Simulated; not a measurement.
Working through a rigid scan of one bond length of GeH4O3, SMILES [OH][GeH]([OH])[OH]

Computed with the program's Python interface.

Notebook, run cell by cell (the value of a cell's last expression is shown):

**Cell 1**
```python
import dft as az
import numpy as np
```

**Cell 2**
```python
BASIS = "def2-SVP"
XC = "cam_b3lyp"
```

**Cell 3**
```python
geh4o3 = (
    az.Crystal.molecule()
    .atom("O", [-0.5233, 1.2387, -1.3079])
    .atom("Ge", [0.003, 0.212, -0.008])
    .atom("O", [1.707, -0.1495, -0.2718])
    .atom("O", [-0.8593, -1.2965, -0.0233])
    .atom("H", [-1.5124, 1.4694, -1.1033])
    .atom("H", [-0.1793, 0.9422, 1.3563])
    .atom("H", [2.0251, -0.6829, 0.5388])
    .atom("H", [-0.5685, -1.7904, 0.7634])
)
```

**Cell 4**
```python
symbols = [site.symbol for site in geh4o3.cartesian_sites]
start = np.array([site.position_ang for site in geh4o3.cartesian_sites])
axis = (start[4] - start[0]) / np.linalg.norm(start[4] - start[0])
moving = [4]
lengths, energies = [0.912, 0.953, 0.995, 1.036, 1.077, 1.119, 1.16, 1.223], []
for length in lengths:
    xyz = start.copy()
    xyz[moving] += (length - np.linalg.norm(start[4] - start[0])) * axis
    point = az.Crystal.molecule()
    for symbol, place in zip(symbols, xyz):
        point = point.atom(symbol, place.tolist())
    model = point.calculation().basis(gaussian=BASIS).functional(XC)
    summary = model.run().report
    energies.append(summary["free_energy_ev"])
    print(f"r = {length:6.3f} A  E = {energies[-1]:.5f} eV  <S^2> = {abs(summary['mean_field']['state']['spin_squared']):.3f}")
```
Output:
```text
r =  0.912 A  E = -62715.18714 eV  <S^2> = 0.000
r =  0.953 A  E = -62715.27086 eV  <S^2> = 0.000
r =  0.995 A  E = -62715.25684 eV  <S^2> = 0.000
r =  1.036 A  E = -62715.16994 eV  <S^2> = 0.000
r =  1.077 A  E = -62715.02916 eV  <S^2> = 0.000
r =  1.119 A  E = -62714.84383 eV  <S^2> = 0.000
r =  1.160 A  E = -62714.63391 eV  <S^2> = 0.000
r =  1.223 A  E = -62714.27444 eV  <S^2> = 0.000
```

**Cell 5**
```python
fit = np.polynomial.Polynomial.fit(lengths, np.array(energies) - min(energies), 4).convert()
roots = [r.real for r in fit.deriv().roots() if abs(r.imag) < 1e-9 and fit.deriv(2)(r.real) > 0]
r_e = min(roots, key=lambda r: abs(r - lengths[int(np.argmin(energies))]))
print(f"minimum of the fit at {r_e:.4f} A, force constant {fit.deriv(2)(r_e):.2f} eV/A^2")
```
Output:
```text
minimum of the fit at 0.9672 A, force constant 51.75 eV/A^2
```

The settings weren't tested for convergence. The rest of the molecule is held rigid at a force-field or estimated start geometry, and the basis set is modest; single-reference methods fail as a bond breaks. The orbitals are restricted, so S² is zero by construction. Finished in 36 s on 1 thread of Arm Neoverse V1, with other jobs on the host, peak memory 0.26 GiB.
